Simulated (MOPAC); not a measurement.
**AM1 run of CH4F2GeOSe (SMILES C[O][Ge]([F])([F])[SeH])**

We compute a geometry optimisation of CH4F2GeOSe. 

The calculation is run with MOPAC 23.2.5.

3 further runs of the same task are left out: 1 that didn't finish, 2 set aside as unsound or not needed.

## 1. The molecule

The species is CH4F2GeOSe (10 atoms), meant as a singlet with charge 0. SMILES: `C[O][Ge]([F])([F])[SeH]`. All atoms were displaced at random from a relaxed shape. The run starts from this shape.

Bond lengths: C1–O2 1.431 Å, O2–Ge3 1.730 Å, Ge3–F4 1.724 Å, Ge3–F5 1.720 Å, Ge3–Se6 2.275 Å, C1–H7 1.109 Å, C1–H8 1.112 Å, C1–H9 1.064 Å, Se6–H10 1.453 Å. Some angles: C1–O2–Ge3 121.4°, O2–Ge3–F4 110.6°, O2–Ge3–F5 103.5°, O2–Ge3–Se6 117.3°, F4–Ge3–F5 105.2°, F4–Ge3–Se6 106.0°, F5–Ge3–Se6 113.7°, O2–C1–H7 110.0°, O2–C1–H8 111.3°, O2–C1–H9 109.7°.

## 2. A structure relaxation at AM1

Input file run.mop:

```
AM1 EF GNORM=0.05 BONDS DISP CYCLES=300 GRADIENTS SINGLET THREADS=1 AUX(PRECISION=6)
optimise of CH4F2GeOSe
C[O][Ge]([F])([F])[SeH]
C     -0.018425    -1.561961     0.480421
O      0.852790    -0.431969     0.377412
Ge     0.233673     1.167043     0.146062
F     -0.692828     1.661494     1.513362
F      1.643092     2.151747     0.177834
Se    -1.090675     1.521920    -1.669574
H     -0.595794    -1.509680     1.425788
H     -0.745213    -1.589990    -0.360906
H      0.553257    -2.458420     0.451034
H     -0.064341     0.992046    -2.551259
```

Command:

```
$ mopac run.mop
```

run.out:

```text
MOPAC v23.2.5
AM1 CALCULATION RESULTS
[...]
 *  GNORM      - EXIT WHEN GRADIENT NORM DROPS BELOW 0.050
[...]
           Empirical Formula: C H4 O Ge F2 Se  =    10 atoms
      MOLECULAR POINT GROUP   :   C1
[...]
 CYCLE:     1 TIME:   0.008 TIME LEFT:  2.00D  GRAD.:   194.875 HEAT: -164.5507
[...]
 CYCLE:   170 TIME:   0.008 TIME LEFT:  2.00D  GRAD.:     0.044 HEAT: -183.3214
[...]
     SCF FIELD WAS ACHIEVED
[...]
                              SUM =       -183.32141 KCAL/MOL = FINAL HEAT OF FORMATION
          TOTAL ENERGY            =      -1704.17058 EV
          ELECTRONIC ENERGY       =      -4769.72531 EV
          CORE-CORE REPULSION     =       3065.55473 EV
          COSMO AREA              =        146.50 SQUARE ANGSTROMS
          COSMO VOLUME            =        140.36 CUBIC ANGSTROMS
          GRADIENT NORM           =          0.04423          =       0.01399 PER ATOM
          IONIZATION POTENTIAL    =          8.785268 EV
          HOMO LUMO ENERGIES (EV) =         -8.785 -2.807
          NO. OF FILLED LEVELS    =         19
          MOLECULAR WEIGHT        =        221.5888         POINT GROUP:  Cs
[...]
                             CARTESIAN COORDINATES
   1    C        0.677316444    -1.325971842     1.033958627
   2    O        0.213657866    -0.731108767    -0.136496183
   3   Ge       -0.026092102     1.108687724     0.079812700
   4    F       -1.016431326     1.255748872     1.458914005
   5    F        1.469564296     1.671945538     0.671644867
   6   Se       -0.856678861     1.973012372    -2.078955151
   7    H        1.671599653    -0.895632166     1.329843558
   8    H       -0.061787146    -1.187310718     1.868062668
   9    H        0.790734647    -2.418930622     0.807071665
  10    H       -0.816217244     0.660294729    -2.625512930
           Empirical Formula: C H4 O Ge F2 Se  =    10 atoms
[...]
              NET ATOMIC CHARGES AND DIPOLE CONTRIBUTIONS
  ATOM NO.   TYPE          CHARGE      No. of ELECS.   s-Pop       p-Pop
    1          C          -0.061059        4.0611     1.23009     2.83097
    2          O          -0.547174        6.5472     1.88810     4.65908
    3         Ge           1.397151        2.6028     0.75156     1.85129
    4          F          -0.471634        7.4716     1.90347     5.56817
    5          F          -0.471581        7.4716     1.90347     5.56811
    6         Se          -0.069368        6.0694     1.97465     4.09472
    7          H           0.060490        0.9395     0.93951
    8          H           0.060564        0.9394     0.93944
    9          H           0.102123        0.8979     0.89788
   10          H           0.000488        0.9995     0.99951
 DIPOLE           X         Y         Z       TOTAL
 POINT-CHG.    -0.822     0.671    -2.223     2.463
 HYBRID         0.555    -0.922     1.275     1.668
 SUM           -0.268    -0.251    -0.948     1.016
[...]
 * JOB ENDED NORMALLY *
[...]
```

Wall time 0.34 s (1 thread of Arm Neoverse V2, shared host).

The path in brief:

```
step  energy from the first frame kept (eV)  largest force (eV/Å)
   0                                 0.0000                5.6689
   7                                -0.6812                0.2943
  14                                -0.7147                0.1328
  21                                -0.7373                0.0474
  28                                -0.7411                0.0386
  35                                -0.7464                0.0462
  42                                -0.7495                0.0351
  49                                -0.7516                0.0432
  56                                -0.7525                0.0547
  63                                -0.7564                0.1596
  70                                -0.7595                0.0722
  77                                -0.7621                0.0631
  84                                -0.7659                0.1775
  91                                -0.7737                0.3201
  98                                -0.7814                0.0642
 105                                -0.7848                0.0559
 112                                -0.7904                0.2679
 119                                -0.8003                0.2872
 126                                -0.8090                0.1254
 133                                -0.8110                0.0643
 140                                -0.8115                0.0127
 147                                -0.8125                0.0746
 154                                -0.8138                0.0450
 161                                -0.8140                0.0060
 168                                -0.8140                0.0017
 169                                -0.8140                0.0009
```

After the run. Bond lengths: C1–O2 1.392 Å, O2–Ge3 1.868 Å, Ge3–F4 1.704 Å, Ge3–F5 1.704 Å, Ge3–Se6 2.469 Å, C1–H7 1.123 Å, C1–H8 1.123 Å, C1–H9 1.122 Å, Se6–H10 1.423 Å. Some angles: C1–O2–Ge3 111.5°, O2–Ge3–F4 104.7°, O2–Ge3–F5 104.7°, O2–Ge3–Se6 106.7°, F4–Ge3–F5 101.6°, F4–Ge3–Se6 118.8°, F5–Ge3–Se6 118.9°, O2–C1–H7 110.6°, O2–C1–H8 110.6°, O2–C1–H9 106.3°.

## 3. Outcome

At AM1:

```
               quantity            value
total energy at the end     -62.62711 Eh
          dipole moment           1.02 D
            HOMO energy         -8.79 eV
            LUMO energy         -2.81 eV
          HOMO–LUMO gap          5.98 eV
      heat of formation  -183.3 kcal/mol
```

What this shows: At the final geometry: Bond lengths: C1–O2 1.392 Å, O2–Ge3 1.868 Å, Ge3–F4 1.704 Å, Ge3–F5 1.704 Å, Ge3–Se6 2.469 Å, C1–H7 1.123 Å, C1–H8 1.123 Å, C1–H9 1.122 Å, Se6–H10 1.423 Å. Some angles: C1–O2–Ge3 111.5°, O2–Ge3–F4 104.7°, O2–Ge3–F5 104.7°, O2–Ge3–Se6 106.7°, F4–Ge3–F5 101.6°, F4–Ge3–Se6 118.8°, F5–Ge3–Se6 118.9°, O2–C1–H7 110.6°, O2–C1–H8 110.6°, O2–C1–H9 106.3°. The optimisation took 169 steps and changed the energy by -0.814 eV.
